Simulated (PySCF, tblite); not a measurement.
**C₅H₁₁BrGeSi: geometry, infrared bands and NMR shifts**

What infrared bands and NMR shifts should C₅H₁₁BrGeSi (`C#[C][GeH2][Si@H](CC)CBr`) show?

Computed with tblite 0.8.0 and PySCF 2.14.0, with density-fitted response routines of our own, on a single molecule in the gas phase. Atoms count from 0, in the outputs and in this text.

## 1. Starting geometry

19 atoms, charge 0, multiplicity 1; geometry from: force field or distance geometry start.

Bonds of the start (Å): C0–C1 1.22, C1–Ge2 1.90, Ge2–Si3 2.35, Si3–C4 1.85, C4–C5 1.52, Si3–C6 1.86, C6–Br7 1.94, C0–H8 1.07, Ge2–H9 1.55, Ge2–H10 1.54, Si3–H11 1.47, C4–H12 1.11, C4–H13 1.13, C5–H14 1.10, C5–H15 1.12, C5–H16 1.10, C6–H17 1.11, C6–H18 1.11.

## 2. Optimising the geometry with GFN2-xTB

The job: settings as JSON, then the geometry in Å.

```
{"job": {"kind": "relax", "xc": "GFN2-xTB", "basis": "xTB"}, "charge": 0, "multiplicity": 1}
C      3.442700    -0.677400    -0.449300
C      2.563500    -0.394500     0.349200
Ge     1.211100     0.046800     1.604500
Si    -0.648800     0.618500     0.286300
C     -0.796200    -0.740000    -0.953400
C     -1.783100    -1.757800    -0.397100
C     -0.444100     2.300700    -0.470800
Br    -0.632000     3.568900     0.987000
H      4.199500    -0.937800    -1.156400
H      1.566100     1.290800     2.449200
H      0.787700    -1.179800     2.425400
H     -1.843000     0.567900     1.137700
H     -1.078600    -0.384500    -1.964900
H      0.193500    -1.272300    -1.032300
H     -1.229100    -2.468100     0.239100
H     -2.503300    -1.213400     0.272900
H     -2.311200    -2.255500    -1.220100
H     -1.268500     2.466000    -1.189700
H      0.564000     2.430800    -0.924700
```

Command:

```console
$ OMP_NUM_THREADS=1 python probes_run.py task.json out
```

One launch serves the whole session: the jobs run in the order shown.

Standard output:

```text
step      E/eV     max force
  0    -651.37222    1.789
  1    -651.48069    3.651
  2    -651.53813    2.398
  3    -651.61070    0.712
  4    -651.65806    0.518
  5    -651.71554    0.811
  6    -651.75257    0.604
  7    -651.78837    0.442
  8    -651.81802    0.392
  9    -651.84558    0.456
 10    -651.86504    0.352
 11    -651.87757    0.237
 12    -651.88710    0.215
 13    -651.89584    0.239
 14    -651.90386    0.217
 15    -651.91070    0.232
 16    -651.91606    0.191
 17    -651.92056    0.152
 18    -651.92484    0.147
 19    -651.92917    0.153
 20    -651.93377    0.186
 21    -651.93875    0.185
 22    -651.94402    0.188
 23    -651.94919    0.177
 24    -651.95398    0.172
 25    -651.95862    0.156
 26    -651.96333    0.160
 27    -651.96813    0.198
 28    -651.97337    0.188
 29    -651.97921    0.191
 30    -651.98528    0.196
 31    -651.99083    0.172
 32    -651.99511    0.152
 33    -651.99811    0.110
 34    -652.00041    0.100
 35    -652.00200    0.100
 36    -652.00265    0.105
 37    -652.00372    0.068
 38    -652.00436    0.049
 39    -652.00499    0.076
 40    -652.00557    0.084
 41    -652.00621    0.060
 42    -652.00675    0.051
 43    -652.00723    0.049
 44    -652.00757    0.044
 45    -652.00787    0.045
 46    -652.00824    0.056
 47    -652.00873    0.055
 48    -652.00927    0.053
 49    -652.00977    0.052
 50    -652.01021    0.047
 51    -652.01071    0.060
 52    -652.01136    0.069
 53    -652.01218    0.077
 54    -652.01309    0.074
 55    -652.01401    0.067
 56    -652.01498    0.070
 57    -652.01609    0.091
 58    -652.01726    0.102
 59    -652.01822    0.069
 60    -652.01889    0.068
 61    -652.01944    0.062
 62    -652.02009    0.079
 63    -652.02089    0.084
 64    -652.02172    0.061
 65    -652.02241    0.058
 66    -652.02287    0.050
 67    -652.02324    0.045
 68    -652.02367    0.048
 69    -652.02412    0.043
 70    -652.02452    0.057
 71    -652.02487    0.051
 72    -652.02525    0.059
 73    -652.02576    0.068
 74    -652.02651    0.075
 75    -652.02711    0.073
 76    -652.02767    0.073
 77    -652.02856    0.064
 78    -652.02985    0.088
 79    -652.03129    0.097
 80    -652.03232    0.060
 81    -652.03294    0.057
 82    -652.03351    0.071
 83    -652.03424    0.120
 84    -652.03516    0.138
 85    -652.03622    0.089
 86    -652.03736    0.060
 87    -652.03791    0.059
 88    -652.03887    0.079
 89    -652.03957    0.057
 90    -652.04008    0.044
 91    -652.04051    0.062
 92    -652.04088    0.063
 93    -652.04124    0.044
 94    -652.04158    0.034
 95    -652.04179    0.040
 96    -652.04196    0.030
 97    -652.04211    0.029
 98    -652.04227    0.031
 99    -652.04244    0.039
100    -652.04265    0.040
101    -652.04292    0.034
102    -652.04320    0.038
103    -652.04346    0.037
104    -652.04368    0.036
105    -652.04384    0.034
106    -652.04396    0.114
107    -652.04414    0.046
108    -652.04434    0.047
109    -652.04472    0.034
110    -652.04486    0.033
111    -652.04503    0.029
112    -652.04513    0.025
113    -652.04523    0.046
114    -652.04539    0.035
115    -652.04565    0.028
116    -652.04614    0.026
117    -652.04626    0.025
118    -652.04639    0.026
119    -652.04649    0.029
120    -652.04667    0.028
121    -652.04686    0.028
122    -652.04704    0.038
123    -652.04722    0.038
124    -652.04740    0.028
125    -652.04757    0.023
126    -652.04770    0.021
127    -652.04779    0.040
128    -652.04790    0.032
129    -652.04811    0.027
130    -652.04830    0.036
131    -652.04844    0.029
132    -652.04852    0.019
133    -652.04857    0.013
134    -652.04861    0.013
135    -652.04865    0.016
136    -652.04869    0.015
137    -652.04872    0.013
138    -652.04876    0.013
139    -652.04879    0.013
140    -652.04882    0.015
141    -652.04885    0.011
142    -652.04887    0.012
143    -652.04890    0.012
144    -652.04892    0.012
145    -652.04894    0.010
146    -652.04895    0.008
```

Hardware: 1 thread of Arm Neoverse V1, shared host.

Along the way: (not every step is listed)

```csv
step,energy from step 0 (eV),largest force (eV/Å)
0,0.0000,1.7891
1,-0.1085,3.6513
2,-0.1659,2.3978
3,-0.2385,0.7125
4,-0.2858,0.5183
5,-0.3433,0.8107
6,-0.3804,0.6044
7,-0.4162,0.4422
8,-0.4458,0.3915
21,-0.5665,0.1845
34,-0.6282,0.0999
47,-0.6365,0.0551
60,-0.6467,0.0679
73,-0.6535,0.0684
86,-0.6651,0.0604
99,-0.6702,0.0392
112,-0.6729,0.0249
125,-0.6753,0.0226
138,-0.6765,0.0128
141,-0.6766,0.0110
142,-0.6766,0.0121
143,-0.6767,0.0117
144,-0.6767,0.0117
145,-0.6767,0.0103
146,-0.6767,0.0084
```

Close pairs (by a distance rule), those that changed most:

```csv
bond,before (Å),after (Å),change (Å)
Si3–C4,1.845,1.903,+0.058
Si3–C6,1.856,1.912,+0.056
Ge2–H9,1.545,1.502,-0.043
C5–H15,1.124,1.088,-0.037
C4–H13,1.127,1.092,-0.034
Ge2–H10,1.535,1.507,-0.028
C6–H18,1.113,1.087,-0.026
C6–H17,1.106,1.086,-0.020
```

The next job starts from the end point, and lists it.

## 3. Harmonic vibrations with GFN2-xTB

The job: settings as JSON, then the geometry in Å.

```
{"job": {"kind": "ir", "xc": "GFN2-xTB", "basis": "xTB"}, "charge": 0, "multiplicity": 1}
C      3.359806    -0.698558    -0.214634
C      2.460954    -0.445603     0.544427
Ge     0.983407     0.005692     1.653435
Si    -0.819983     0.708904     0.310730
C     -1.247473    -0.576298    -1.025784
C     -1.427113    -1.958491    -0.414995
C     -0.315506     2.329329    -0.570945
Br     0.179507     3.620524     0.801174
H      4.161004    -0.927798    -0.858816
H      1.528935     0.993736     2.643811
H      0.713985    -1.240679     2.456798
H     -2.005786     1.033410     1.121696
H     -2.159036    -0.290503    -1.552304
H     -0.452318    -0.619334    -1.773146
H     -0.507314    -2.277684     0.075338
H     -2.223657    -1.950214     0.325701
H     -1.677406    -2.695178    -1.176036
H     -1.118902     2.781752    -1.144506
H      0.557094     2.216242    -1.209406
```

Standard output:

```text
mode    cm-1     km/mol
  1     -11.6      0.26
  2      33.9      1.41
  3      47.9      0.84
  4      55.6      0.81
  5      73.1      1.97
  6     100.5      1.63
  7     148.2      1.83
  8     171.1      1.46
  9     203.8      1.16
 10     236.0      6.17
 11     261.1      9.58
 12     284.9     11.03
 13     343.1      7.94
 14     368.3     33.45
 15     510.8     30.56
 16     577.8     35.12
 17     602.9    207.00
 18     612.8     26.32
 19     624.7     43.01
 20     645.8    125.12
 21     683.2    195.05
 22     685.4    104.64
 23     705.4     38.75
 24     712.0     11.04
 25     742.2    146.03
 26     747.9    108.07
 27     853.1    166.39
 28     971.6     11.43
 29    1015.2      7.72
 30    1075.5      9.10
 31    1078.3     13.35
 32    1164.7      5.02
 33    1234.5      1.67
 34    1278.2      2.58
 35    1418.5      1.32
 36    1424.7     14.54
 37    1469.8      1.11
 38    1501.3      2.78
 39    1510.1      5.40
 40    1931.1    339.06
 41    1995.7    480.93
 42    2179.5     77.09
 43    2181.5    202.54
 44    2960.9     25.54
 45    2977.2     18.61
 46    2999.5     52.96
 47    3001.9      7.29
 48    3014.8     13.99
 49    3021.8     37.10
 50    3032.5     25.84
 51    3341.8      0.18
```

Hardware: 1 thread of Arm Neoverse V1, shared host.

The strongest bands and the atoms that carry them (share of the mass-weighted mode):

```csv
cm⁻¹,km/mol,atoms
603,207.0,H11 80 %
646,125.1,"H8 30 %, H10 28 %, H9 25 %"
683,195.1,"H8 56 %, H9 21 %, C0 10 %"
742,146.0,"Si3 35 %, C6 32 %, H17 12 %"
853,166.4,"H10 49 %, H9 48 %"
1931,339.1,"H10 80 %, H9 19 %"
1996,480.9,"H9 80 %, H10 19 %"
2182,202.5,"H11 53 %, C1 25 %, C0 16 %"
```

## 4. Nuclear shieldings: PBE0/pcSseg-1

Same as in step 3 but for these lines:

```diff
@@ -1,2 +1,2 @@
-{"job": {"kind": "ir", "xc": "GFN2-xTB", "basis": "xTB"}, "charge": 0, "multiplicity": 1}
+{"job": {"kind": "nmr", "xc": "PBE0", "basis": "pcSseg-1"}, "charge": 0, "multiplicity": 1}
 C      3.359806    -0.698558    -0.214634
```

Method: GIAO PBE0/pcSseg-1 NMR shielding, non-relativistic, gas phase.

Standard output:

```text
coarse grid: 74256 points
cycle   1  E = -5136.1902187211  dE = -1.273e+00  |g| = 1.173e+00  |ddm| = 4.205e+00
cycle   2  E = -5136.1619153216  dE =  2.830e-02  |g| = 1.044e+00  |ddm| = 1.285e+00
cycle   3  E = -5136.2898251824  dE = -1.279e-01  |g| = 1.777e-01  |ddm| = 8.439e-01
cycle   4  E = -5136.2947417498  dE = -4.917e-03  |g| = 4.400e-02  |ddm| = 1.936e-01
cycle   5  E = -5136.2950634167  dE = -3.217e-04  |g| = 2.488e-02  |ddm| = 5.108e-02
cycle   6  E = -5136.2952093743  dE = -1.460e-04  |g| = 4.911e-03  |ddm| = 1.916e-02
cycle   7  E = -5136.2952152129  dE = -5.839e-06  |g| = 1.534e-03  |ddm| = 5.415e-03
final grid: 153176 points
cycle   8  E = -5136.2951885739  dE =  6.423e-07  |g| = 2.338e-03  |ddm| = 5.139e-03
cycle   9  E = -5136.2951853444  dE =  3.229e-06  |g| = 4.249e-03  |ddm| = 5.023e-03
cycle  10  E = -5136.2951897723  dE = -4.428e-06  |g| = 6.639e-04  |ddm| = 3.328e-03
cycle  11  E = -5136.2951898765  dE = -1.042e-07  |g| = 5.508e-05  |ddm| = 5.187e-04
cycle  12  E = -5136.2951898773  dE = -8.013e-10  |g| = 1.248e-05  |ddm| = 6.352e-05
converged SCF energy = -5136.2951898773

GIAO shielding tensors (ppm)
atom      isotropic    diamagn.    paramagn.     s11        s22        s33       span
  0 C       82.025     260.395    -178.369     -6.291     -4.111    256.477    262.768
  1 C      102.515     270.217    -167.703      7.063      7.300    293.181    286.118
  2 Ge    1641.203    2756.448   -1115.245   1581.362   1621.928   1720.320    138.958
  3 Si     366.893     879.597    -512.704    312.295    359.576    428.809    116.514
  4 C      177.993     254.134     -76.141    170.622    174.263    189.096     18.474
  5 C      174.872     247.789     -72.917    166.029    172.405    186.181     20.153
  6 C      165.466     252.338     -86.873    145.372    152.050    198.974     53.602
  7 Br    2421.987    3122.096    -700.109   2120.614   2151.271   2994.075    873.461
  8 H       29.964      33.774      -3.810     24.261     24.449     41.181     16.920
  9 H       27.294      27.796      -0.503     20.554     23.011     38.316     17.763
 10 H       27.632      28.781      -1.149     21.393     22.052     39.450     18.057
 11 H       27.349      28.743      -1.394     23.389     26.460     32.199      8.810
 12 H       30.729      30.889      -0.160     25.128     29.576     37.482     12.355
 13 H       30.732      33.686      -2.954     26.842     29.710     35.645      8.802
 14 H       30.555      31.242      -0.686     24.536     31.950     35.181     10.645
 15 H       30.792      29.456       1.336     26.494     28.759     37.124     10.630
 16 H       30.257      28.415       1.842     24.911     27.093     38.768     13.857
 17 H       28.907      29.425      -0.518     21.227     28.383     37.111     15.884
 18 H       28.892      31.311      -2.419     23.456     27.462     35.759     12.303
```

Wall time 1.7 min (1 thread of Arm Neoverse V1, shared host); peak memory 1.2 GiB.

The references, computed at this level on geometries of the same kind, shield at (ppm): 1H TMS 31.72, 13C TMS 186.9, 29Si TMS 349.2, 73Ge GeMe4 1331, 79Br HBr 2622. Their shielding less the atom's gives the shift. The references are single molecules in the gas phase. Atoms listed in one row are averaged.

```csv
atoms,environment,σ (ppm),δ (ppm)
C0,terminal alkyne carbon,82.0,104.9
C1,alkyne carbon,102.5,84.4
C6,sp3 CH2 bonded to Br and Si,165.5,21.5
C5,methyl carbon,174.9,12.1
C4,sp3 CH2 bonded to Si,178.0,8.9
H9,"hydrogen on a germanium bonded to C, Si",27.29,4.42
H11,"hydrogen on a silicon bonded to 2 C, Ge",27.35,4.37
H10,"hydrogen on a germanium bonded to C, Si",27.63,4.08
H18,hydrogen on an sp3 CH2 bonded to Br and Si,28.89,2.82
H17,hydrogen on an sp3 CH2 bonded to Br and Si,28.91,2.81
H8,hydrogen on a terminal alkyne carbon,29.96,1.75
"H14, H15, H16",hydrogen on a methyl carbon,30.54,1.18
H12,hydrogen on an sp3 CH2 bonded to Si,30.73,0.99
H13,hydrogen on an sp3 CH2 bonded to Si,30.73,0.98
Ge2,"germanium bonded to C, Si, 2 H",1641,-310
Si3,"silicon bonded to 2 C, Ge, H",366.9,-17.7
Br7,bromine bonded to C,2422,200
```

The run also stored atomic charges by several schemes (e):

```csv
atoms,Mulliken,IAO,Hirshfeld,ESP fit
C0,-0.32,-0.21,-0.10,-0.43
C1,-0.13,-0.29,-0.16,-0.01
Ge2,0.11,0.36,0.25,0.03
Si3,0.73,0.66,0.28,0.51
C4,-0.57,-0.53,-0.15,-0.06
C5,-0.31,-0.41,-0.12,-0.27
C6,-0.49,-0.57,-0.14,-0.87
Br7,-0.18,-0.06,-0.04,-0.04
```

Mayer bond orders: C0–C1 2.70, C1–Ge2 0.74, Ge2–Si3 0.89, Si3–C4 0.92, C4–C5 1.05, Si3–C6 0.84, C6–Br7 0.99.

Orbitals, density, ELF and potential are computed afterwards from the orbital file.

Frontier orbitals at PBE0/pcSseg-1, with the share of their density that lies nearest to each atom:

```csv
orbital,energy (eV),lies on
HOMO,-7.62,Br7 68 %; C6 9 %; Si3 6 %
LUMO,-0.33,Br7 24 %; C6 16 %; Si3 10 %
```

ELF in a plane through or near 5 of the atoms.

Ten even steps from ' ' (0.00) to '@' (1.00):
```
                                                        
                                                        
                                                        
                                                        
                                ::--======--..          
          ++%%**..            ::==++##******==..        
      ..**@@@@@@##......      ::++##%%==..++++--..      
      ..##@@@@@@##::..        ::++##%%%%####**==::      
        ..++**++====----..      --++**##%%##++--..      
              ::++++**%%**..      ::==++====::..        
          ::%%@@@@==--**++::                            
          ##@@@@@@%%====--::::::....                    
          ::%%@@@@--  ....==**##%%##::                  
              ..        ::++::::%%##::  ....            
                      ==@@@@%%==++==::--====::          
                    --%%@@@@@@**::::==****++::          
                      ::####--  ..::++****==..          
                                  ..--==--..            
                                                        
                                                        
```
The map spans 11.2 Å across and 11.5 Å up, centred on the molecule. Atoms in the plane (x, y in Å): C0 (2.6, 2.0), C4 (-1.6, -0.1), C6 (0.5, -2.3), H12 (-2.4, -0.7), H17 (-0.1, -3.1).

On the surface of density 0.002 e/bohr³ the electrostatic potential runs from -0.90 V near C1 to 1.26 V near H8.

## 5. Summary of results

| quantity | value |
| --- | --- |
| strongest single infrared mode (GFN2-xTB) | 1996 cm⁻¹, 481 km/mol |
| zero-point energy (GFN2-xTB) | 84.1 kcal/mol |
| 13C shifts against TMS (PBE0/pcSseg-1) | 104.9, 84.4, 21.5, 12.1, 8.9 ppm |
| 1H shifts against TMS (PBE0/pcSseg-1, means over atoms taken as alike) | 4.42, 4.37, 4.08, 2.82, 2.81, 1.75, 1.18, 0.99, 0.98 ppm |
| 73Ge shifts against GeMe4 (PBE0/pcSseg-1) | -310 ppm |
| 29Si shifts against TMS (PBE0/pcSseg-1) | -17.7 ppm |
| 79Br shifts against HBr (PBE0/pcSseg-1) | 200 ppm |
| surface potential, least and greatest | -0.90 V and 1.26 V |

The optimisation took 146 steps and gained 0.677 eV; among the close pairs (by a distance rule), Si3–C4 changed most, from 1.845 to 1.903 Å. The lowest mode is slightly imaginary (12i cm⁻¹), a soft motion within the noise of the Hessian, so the minimum is not strictly shown. The strongest single mode, at 1996 cm⁻¹, moves mainly H9. GFN2-xTB is a fitted tight-binding method: band positions and strengths are rough. Its intensities can rank the bands wrongly. C6 stands next to heavy halogen, whose spin-orbit shielding this run leaves out, so the computed shift lies too far downfield, most of all for carbon beside Br or I. At PBE0/pcSseg-1: The widest tensor belongs to Br7: span 873 ppm, with a paramagnetic part of -700 ppm. At PBE0/pcSseg-1, counted by nearest atom on the grid, the HOMO lies on Br7 68 %; C6 9 %, the LUMO on Br7 24 %; C6 16 %. Spin-orbit coupling is left out, which matters for shieldings and couplings at and beside the heavy atoms.
